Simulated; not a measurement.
# LiAlO: one candidate of a structure search, part 3 of 3

Where does this trial cell of LiAlO go when cell and atoms are let free?

DFT PBE, scalar-relativistic, plane waves, PAW. Earlier steps stand in the parts before.

## Step 7: What came out

The summary covers parts 1 to 3. Changes of volume or cell count from the first structure of part 1.

```
                                                              quantity                                                                      value
                                symmetry at the end (tolerance 0.05 Å)                                               space group P4/nmm (No. 129)
                                                     conventional cell  a = 3.441 Å, b = 3.441 Å, c = 5.908 Å, α = 90.00°, β = 90.00°, γ = 90.00°
                                                                volume                                                              11.66 Å³/atom
energy over the elements (uncorrected; H, N, O, F and Cl as molecules)                                                              -0.80 eV/atom
                                                       gap on the mesh                                                               none (metal)
```

What this shows: The space group P4/nmm (No. 129) is kept, and the volume per atom shrinks by 14.0 % from the first guess. It lies below the elements, which doesn't yet make it stable: competing phases were not computed in this session. No finished test with a distortion of lower symmetry is shown, so the end may be a saddle point. A spin-polarised run here lost its starting moments, which speaks against magnetism, though one start doesn't rule it out. Other magnetic orders were not searched.

Timing: 5 of the runs behind this (inputs of 6 atoms) needed 2.1 to 36 s of wall time each (median 7 s), on one thread of Arm Neoverse V2. For example: PBE single point (2 runs), 2.1 to 7 s each; PBE cell relaxation (2 runs), 24 to 36 s each. Launch command: `dft run input.yaml --threads 1 --pin off --max-ram 2560MiB --backend cpu --events-out ev --progress --plain --runs-dir out`. This isn't a like-for-like benchmark. The hosts were shared with other jobs. The program was a development build.
